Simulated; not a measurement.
# Sn2SeS: levels at named points, part 4 of 4

Aim: the gap, band edges and levels at named points of Sn2SeS.

DFT PBE+D3(BJ), scalar-relativistic, plane waves, PAW.

**6. Levels with PBE+D3(BJ)**

Contents of input.yaml:

```yaml
crystal:
  lattice:
    - [11.32234733, 0.0, -0.0059635382]
    - [0.0, 8.171707288, 0.0]
    - [-0.0023645464, 0.0, 4.3298371606]
  atoms:
    - { symbol: Sn, position: [0.1236409138, 0.1337851912, 0.0976881727] }
    - { symbol: Sn, position: [0.1236409138, 0.6162148088, 0.0976881727] }
    - { symbol: Sn, position: [0.3815913047, 0.375, 0.612908312] }
    - { symbol: Sn, position: [0.3835492016, 0.875, 0.620532369] }
    - { symbol: Sn, position: [0.6128048627, 0.1330071319, 0.3901678325] }
    - { symbol: Sn, position: [0.6128048627, 0.6169928681, 0.3901678325] }
    - { symbol: Sn, position: [0.8789404922, 0.375, 0.9150408326] }
    - { symbol: Sn, position: [0.8836167823, 0.875, 0.9078268513] }
    - { symbol: S, position: [0.3543690554, 0.1270818239, 0.0173228231] }
    - { symbol: S, position: [0.3543690554, 0.6229181761, 0.0173228231] }
    - { symbol: S, position: [0.1520448247, 0.375, 0.5156297081] }
    - { symbol: Se, position: [0.1422579175, 0.875, 0.5236987201] }
    - { symbol: Se, position: [0.8553902641, 0.1266016377, 0.4729888844] }
    - { symbol: Se, position: [0.8553902641, 0.6233983623, 0.4729888844] }
    - { symbol: S, position: [0.6459966917, 0.375, 0.9787578115] }
    - { symbol: Se, position: [0.6395925929, 0.875, 0.9692699697] }
basis:
  ecutwfc: 420
kpoints:
  mp_grid: { grid: [4, 4, 6] }
  band_path:
    path: [[0.0, 0.0, 0.0], [-0.135417, 0.0, -0.440104], [0.0, 0.348958, 0.0]]
    npoints: 1
hamiltonian:
  xc: pbe
  dispersion: d3bj
scf:
  occupations: { method: gaussian, width: 0.02 }
  n_extra_bands: 11
output:
  forces: true
  stress: true
  eigenvalues: true
```

Command:

```sh
> dft run input.yaml --threads 4 --pin off --max-ram 10240MiB --backend cpu --events-out ev --progress --plain --runs-dir out
```

The program printed:

```text
Warning: RAYON_NUM_THREADS=4 ignored (pool sized by the plan → 4); use --threads N
scf.n_extra_bands = 11 over 100 filled bands (N_el = 200.0): the run solves 111 bands
Engine: dft, aarch64-unknown-linux-gnu
Pseudopotentials: kind: paw
Pseudopotential: Sn, paw, valence charge 14, recommended cutoff 420 eV (normal), Sn.paw
Pseudopotential: S, paw, valence charge 6, recommended cutoff 420 eV (normal), S.paw
Pseudopotential: Se, paw, valence charge 16, recommended cutoff 420 eV (normal), Se.paw
Functional definition: PBE
  parameter kappa = 0.804
  parameter beta = 0.06672455060314922
  exchange = pbe_x(kappa = kappa, mu = beta*pi^2/3)
  correlation = pbe_c(beta = beta)
Crystal: 16 atoms, lattice volume = 400.609 Å³
Basis set: ecut = 420 eV, 7849 PW (Γ), exchange–correlation on 160×120×60 points (8 copies of the dense FFT grid, shifted against one another)
Bands: 111, of which v1, the nominal top of the filled ones, is band 100 counted from 1 (99 counted from 0)
Symmetry: 2 space group operations
Space group: Pm (ITA 6), of the structure as read, at distance tolerance 7.4e-5 Å
k-points: 42 of 96 (time reversal used)
Non-local potential: Sn, projectors of the file, l = 0: 2, l = 1: 2, l = 2: 2, l = 3: 2
Non-local potential: S, projectors of the file, l = 0: 2, l = 1: 2, l = 2: 2
Non-local potential: Se, projectors of the file, l = 0: 2, l = 1: 2, l = 2: 3, l = 3: 1
PAW form: soft (Blöchl's): semilocal exchange-correlation on the pseudo side does not see the compensation charge
PAW one-centre angular grid: Sn, 590 points (default); XC on 64 Gauss nodes
PAW one-centre angular grid: S, 110 points (default); XC on 64 Gauss nodes
PAW one-centre angular grid: Se, 590 points (default); XC on 64 Gauss nodes
Initial density: superposition of atomic densities (neutral atoms: chi_scale 0, normalization atom), corrected by the library's trained network
Initial wavefunctions: pseudopotential atomic-orbital guess
Functional: x = pbe(κ = 0.804, μ = 0.2195149727645171), c = pbe(β = 0.06672455060314922)
SCF iter   1: F=—  HF=-73690.882269 eV  |F-HF|=—  |Δ(HF+E_count)|=         —  Δρ=1.56e-3  dr2=1.94e-2  ethr=1.77e-3  ⟨swp⟩=6.5  Hψ=18456  notcnv=0  defer=2
preconditioner: auto → Resta (q_TF=auto, 2.430 Å⁻¹)  ε∞=3.2  [insulator: Δε(μ)=0.737 eV  Ē_g=15.656 eV  σ=0.020 eV  W_gap=1.00  n_scr=108 (ndim 8)  ℏωp=23.5 eV  f_vac=0.000  D(μ)=0.00/eV (n_scr^D=0)  ε∞_Penn≈3.2]
SCF iter   2: F=—  HF=-73690.874880 eV  |F-HF|=—  |Δ(HF+E_count)|=   7.39e-3  Δρ=7.90e-4  dr2=3.25e-3  ethr=9.70e-6  ⟨swp⟩=2.7  Hψ=9965  notcnv=0  defer=216
SCF iter   3: F=—  HF=-73690.875103 eV  |F-HF|=—  |Δ(HF+E_count)|=   2.23e-4  Δρ=4.19e-4  dr2=7.70e-4  ethr=1.63e-6  ⟨swp⟩=2.0  Hψ=8646  notcnv=0  defer=216
SCF iter   4: F=—  HF=-73690.875465 eV  |F-HF|=—  |Δ(HF+E_count)|=   3.62e-4  Δρ=1.33e-4  dr2=9.04e-5  ethr=3.85e-7  ⟨swp⟩=3.0  Hψ=7806  notcnv=0  defer=216
SCF iter   5: F=—  HF=-73690.875010 eV  |F-HF|=—  |Δ(HF+E_count)|=   4.54e-4  Δρ=4.94e-5  dr2=1.02e-5  ethr=4.52e-8  ⟨swp⟩=3.0  Hψ=8376  notcnv=0  defer=216
SCF iter   6: F=—  HF=-73690.875016 eV  |F-HF|=—  |Δ(HF+E_count)|=   5.88e-6  Δρ=1.55e-5  dr2=2.43e-6  ethr=5.12e-9  ⟨swp⟩=2.0  Hψ=7806  notcnv=0  defer=216
SCF iter   7: F=—  HF=-73690.875016 eV  |F-HF|=—  |Δ(HF+E_count)|=   1.60e-7  Δρ=7.15e-6  dr2=1.68e-7  ethr=1.22e-9  ⟨swp⟩=2.0  Hψ=8478  notcnv=0  defer=216
SCF iter   8: F=-73690.875016 eV  HF=-73690.875016 eV  |F-HF|=2.33e-9  |Δ(HF+E_count)|=   1.45e-7  Δρ=1.83e-6  dr2=1.25e-8  ethr=5.00e-11  ⟨swp⟩=9.3  Hψ=23103  notcnv=0
SCF 1 converged in 8 iterations: F = -73690.875016 eV  dr2 = 1.25e-8
NSCF: frozen V_eff on 3 k-points
SCF converged after 8 iterations
Free energy (F): -73690.875016 eV
Harris-Foulkes:  -73690.875016 eV  (|F-HF|=2.33e-9)
Internal energy: -73690.875016 eV  (E = F + TS)
E sigma→0 (E₀):  -73690.875016 eV
Fermi energy:    9.256006 eV
--- Per-component energies (eV) ---
  E_band       = -2252.300697
  E_kinetic    = 2386.387681
  E_local      = -18689.518591  (includes V_loc(G=0)·N_el)
  E_nonlocal   = -2530.262572
  E_hartree    = 10024.626818
  E_xc         = -3872.301280
  E_vxc        = -1516.727416  (∫ρ·V_xc dr)
  E_paw        = -43115.799977  (= ΣΔE_a)
  E_vpaw       = -1951.422041  (= ΣTr[D̂ρ^β])
  E_aug_tail   = -0.002361  (compensation charges beyond the density's cutoff)
  E_ewald      = -17888.286647
  E_disp       = -5.718087  (pairwise vdW)
  E_smearing   = -0.000000  (= −TS)
  E_closure    = -0.000000  (closes the sum)
  Σ components = -73690.875016   (vs F -73690.875016, Δ=0.00e0)
--- Forces (eV/Å), atoms counted from 1 ---
  atom   1  Sn     0.00039847     0.00290764     0.00038695
  atom   2  Sn     0.00039847    -0.00290764     0.00038695
  atom   3  Sn    -0.00492353     0.00000000     0.00040540
  atom   4  Sn    -0.00110266     0.00000000     0.00166900
  atom   5  Sn     0.00146191     0.00174394    -0.00207593
  atom   6  Sn     0.00146191    -0.00174394    -0.00207593
  atom   7  Sn    -0.00017989     0.00000000    -0.00057136
  atom   8  Sn     0.00046306     0.00000000    -0.00206162
  atom   9  S     -0.00052510    -0.00004184    -0.00035039
  atom  10  S     -0.00052510     0.00004184    -0.00035039
  atom  11  S      0.00112409     0.00000000    -0.00116986
  atom  12  Se     0.00125859     0.00000000     0.00067927
  atom  13  Se    -0.00027091    -0.00065056     0.00159602
  atom  14  Se    -0.00027091     0.00065056     0.00159602
  atom  15  S      0.00096706     0.00000000     0.00146422
  atom  16  Se     0.00026766     0.00000000     0.00048080
  max |Σ_I F_I| component: 9.16e-6 eV/Å
--- Stress (GPa, compression-positive) ---
       -0.009198       0.000000      -0.003215
        0.000000      -0.006587       0.000000
       -0.003215       0.000000      -0.009870
  P = ⅓ Tr σ = -0.0086 GPa (-0.086 kbar)
--- Band table (eV; the first three rows and the last of 42) ---
  k-point 0: bands = ["-38.4676", "-38.4676", "-38.4656", "-38.4655", "-38.4648", "-38.4642", "-38.4579", "-38.4565", "-38.4515", "-38.4507", "-38.4507", "-38.4471", "-38.4434", "-38.4434", "-38.4428", "-38.4404", "-38.4404", "-38.4386", "-38.4375", "-38.4311", "-12.4706", "-12.4663", "-12.4523", "-12.4513", "-12.4500", "-12.4480", "-12.4456", "-12.4391", "-12.4385", "-12.4357", "-12.4322", "-12.4320", "-12.4296", "-12.4278", "-12.4237", "-12.4237", "-12.4218", "-12.4190", "-12.4155", "-12.4152", "-12.4119", "-12.4112", "-12.4108", "-12.4061", "-12.4039", "-12.3967", "-12.3960", "-12.3940", "-12.3930", "-12.3877", "-12.3807", "-12.3764", "-12.3756", "-12.3697", "-12.3645", "-12.3621", "-12.3593", "-12.3577", "-12.3500", "-12.3467", "-4.9600", "-4.5878", "-3.8791", "-3.8578", "-3.8095", "-3.7015", "-3.6867", "-3.2823", "1.0924", "1.1098", "1.6871", "1.7914", "1.8030", "2.8668", "3.2687", "4.0226", "4.1118", "5.1755", "5.2102", "5.3744", "5.4225", "5.4391", "5.8731", "5.8804", "6.3515", "6.4502", "6.5030", "6.6161", "6.7822", "6.9555", "6.9887", "7.0985", "7.1170", "7.5900", "7.8376", "7.8655", "8.1462", "8.2018", "8.2081", "8.3654", "9.6180", "9.9531", "9.9605", "10.4449", "10.4555", "10.7114", "10.7779", "11.5596", "11.5666", "11.7809", "11.9621"]
  k-point 1: bands = ["-38.4676", "-38.4676", "-38.4656", "-38.4655", "-38.4648", "-38.4642", "-38.4580", "-38.4565", "-38.4515", "-38.4507", "-38.4507", "-38.4471", "-38.4434", "-38.4434", "-38.4428", "-38.4404", "-38.4404", "-38.4386", "-38.4375", "-38.4311", "-12.4695", "-12.4693", "-12.4558", "-12.4514", "-12.4500", "-12.4478", "-12.4446", "-12.4412", "-12.4394", "-12.4367", "-12.4320", "-12.4303", "-12.4286", "-12.4281", "-12.4241", "-12.4230", "-12.4226", "-12.4170", "-12.4152", "-12.4142", "-12.4116", "-12.4109", "-12.4103", "-12.4056", "-12.4056", "-12.3953", "-12.3953", "-12.3936", "-12.3924", "-12.3867", "-12.3786", "-12.3769", "-12.3749", "-12.3696", "-12.3652", "-12.3614", "-12.3601", "-12.3573", "-12.3502", "-12.3471", "-4.8311", "-4.4703", "-3.8427", "-3.7852", "-3.7399", "-3.6482", "-3.6276", "-3.3070", "1.2408", "1.2851", "1.2926", "1.9042", "1.9165", "2.5576", "2.7498", "3.5202", "3.9581", "5.0447", "5.0749", "5.3843", "5.4088", "5.5393", "5.5465", "5.9392", "6.0406", "6.0754", "6.2147", "6.5635", "6.5793", "6.9603", "6.9890", "7.1413", "7.1440", "7.2451", "7.3204", "7.8118", "8.1284", "8.1972", "8.2469", "8.3629", "9.7245", "9.8343", "9.8430", "10.9214", "11.0567", "11.0689", "11.7406", "11.8636", "11.9841", "11.9920", "12.0760"]
  k-point 2: bands = ["-38.4677", "-38.4676", "-38.4656", "-38.4655", "-38.4648", "-38.4642", "-38.4580", "-38.4564", "-38.4515", "-38.4507", "-38.4507", "-38.4470", "-38.4434", "-38.4434", "-38.4428", "-38.4404", "-38.4404", "-38.4386", "-38.4375", "-38.4311", "-12.4757", "-12.4668", "-12.4629", "-12.4543", "-12.4507", "-12.4480", "-12.4431", "-12.4421", "-12.4420", "-12.4397", "-12.4322", "-12.4316", "-12.4268", "-12.4256", "-12.4251", "-12.4212", "-12.4201", "-12.4157", "-12.4146", "-12.4116", "-12.4113", "-12.4100", "-12.4087", "-12.4081", "-12.4053", "-12.3946", "-12.3925", "-12.3924", "-12.3908", "-12.3841", "-12.3779", "-12.3746", "-12.3730", "-12.3683", "-12.3660", "-12.3616", "-12.3600", "-12.3568", "-12.3506", "-12.3480", "-4.4868", "-4.1549", "-3.8405", "-3.6298", "-3.5913", "-3.5384", "-3.5038", "-3.4351", "0.7110", "1.5391", "1.7510", "1.7513", "2.1183", "2.1612", "2.1629", "2.7853", "4.1309", "4.1323", "4.3247", "4.7368", "4.7465", "5.3218", "5.3295", "5.7461", "5.9863", "6.1904", "6.2157", "6.3610", "6.4040", "6.5136", "6.8034", "6.8791", "6.9599", "7.3155", "7.5164", "7.6441", "7.7765", "8.2184", "8.4275", "8.8588", "9.8713", "10.3623", "10.5933", "10.7304", "10.7844", "10.7944", "11.4123", "11.5291", "11.9144", "12.2300", "12.3286"]
  k-point 41: bands = ["-38.4676", "-38.4676", "-38.4655", "-38.4655", "-38.4648", "-38.4642", "-38.4580", "-38.4564", "-38.4515", "-38.4507", "-38.4507", "-38.4470", "-38.4434", "-38.4434", "-38.4428", "-38.4404", "-38.4404", "-38.4386", "-38.4375", "-38.4311", "-12.4711", "-12.4662", "-12.4600", "-12.4538", "-12.4508", "-12.4478", "-12.4477", "-12.4440", "-12.4371", "-12.4357", "-12.4354", "-12.4320", "-12.4317", "-12.4273", "-12.4244", "-12.4239", "-12.4205", "-12.4181", "-12.4143", "-12.4130", "-12.4122", "-12.4107", "-12.4067", "-12.4058", "-12.4001", "-12.4001", "-12.3908", "-12.3885", "-12.3865", "-12.3863", "-12.3759", "-12.3758", "-12.3726", "-12.3717", "-12.3647", "-12.3645", "-12.3583", "-12.3568", "-12.3502", "-12.3494", "-3.8853", "-3.8502", "-3.8450", "-3.7781", "-3.6309", "-3.6155", "-3.5610", "-3.5588", "1.2322", "1.2549", "1.2841", "1.3152", "2.1899", "2.2738", "2.3519", "2.4143", "4.6286", "4.6316", "4.7360", "4.7736", "4.7856", "4.8769", "4.9590", "4.9825", "5.9390", "6.0527", "6.1019", "6.3146", "6.3222", "6.4033", "6.4315", "6.4573", "6.8861", "6.9365", "7.0763", "7.1602", "7.5305", "7.5521", "7.7251", "7.7632", "11.0467", "11.1839", "11.2466", "11.3628", "11.8564", "11.8844", "12.0378", "12.0967", "12.1549", "12.3156", "12.3573"]
```

Run time: 95 s. Hardware: 4 threads of Arm Neoverse V1, shared host; peak memory 1.9 GiB.

Levels at named points, in eV from the top of the last band filled by count:

```csv
point,band 98,band 99,band 100,band 101,band 102,band 103
Γ,-0.73,-0.73,-0.57,0.68,1.02,1.03
top*,-0.57,-0.40,0.00,1.02,1.38,1.58
bottom*,-0.68,-0.67,-0.11,0.56,0.93,1.39
```

* Points where the relaxation's level has its edges, typed into the path; another level's edges can lie beside them.

**7. The ladder**

```csv
level,k mesh,gap (eV),least direct gap (eV),top at,bottom at,CPU time (s)
PBE+D3(BJ),4×4×6,0.56,0.67,"(-0.14, 0.00, -0.44)","(0.00, 0.35, 0.00)",380
```

Gaps are by band count over the mesh and the named points; a gap of 0 means that the bands overlap or touch.

**8. What came out**

The summary covers parts 1 to 4. Changes of volume or cell count from the first structure of part 1.

| quantity | value |
| --- | --- |
| relaxed cell | a = 4.330 Å, b = 8.172 Å, c = 11.322 Å, α = 90.00°, β = 90.06°, γ = 90.00° |
| space group (0.01 Å) | Pm (No. 6) |
| volume | 25.04 Å³/atom |
| gap, PBE+D3(BJ) | 0.56 eV, indirect |

What this shows: Relaxation lowered the volume by 1.5 %. The shape changed too: the edges of the input's cell moved by +0.8, -0.9, -1.3 %. At PBE+D3(BJ) the gap is 0.56 eV, from (-0.14, 0.00, -0.44) to (0.00, 0.35, 0.00).

The gaps are Kohn-Sham values of a semilocal functional, not quasiparticle or optical gaps. Such gaps usually fall short of the measured ones.
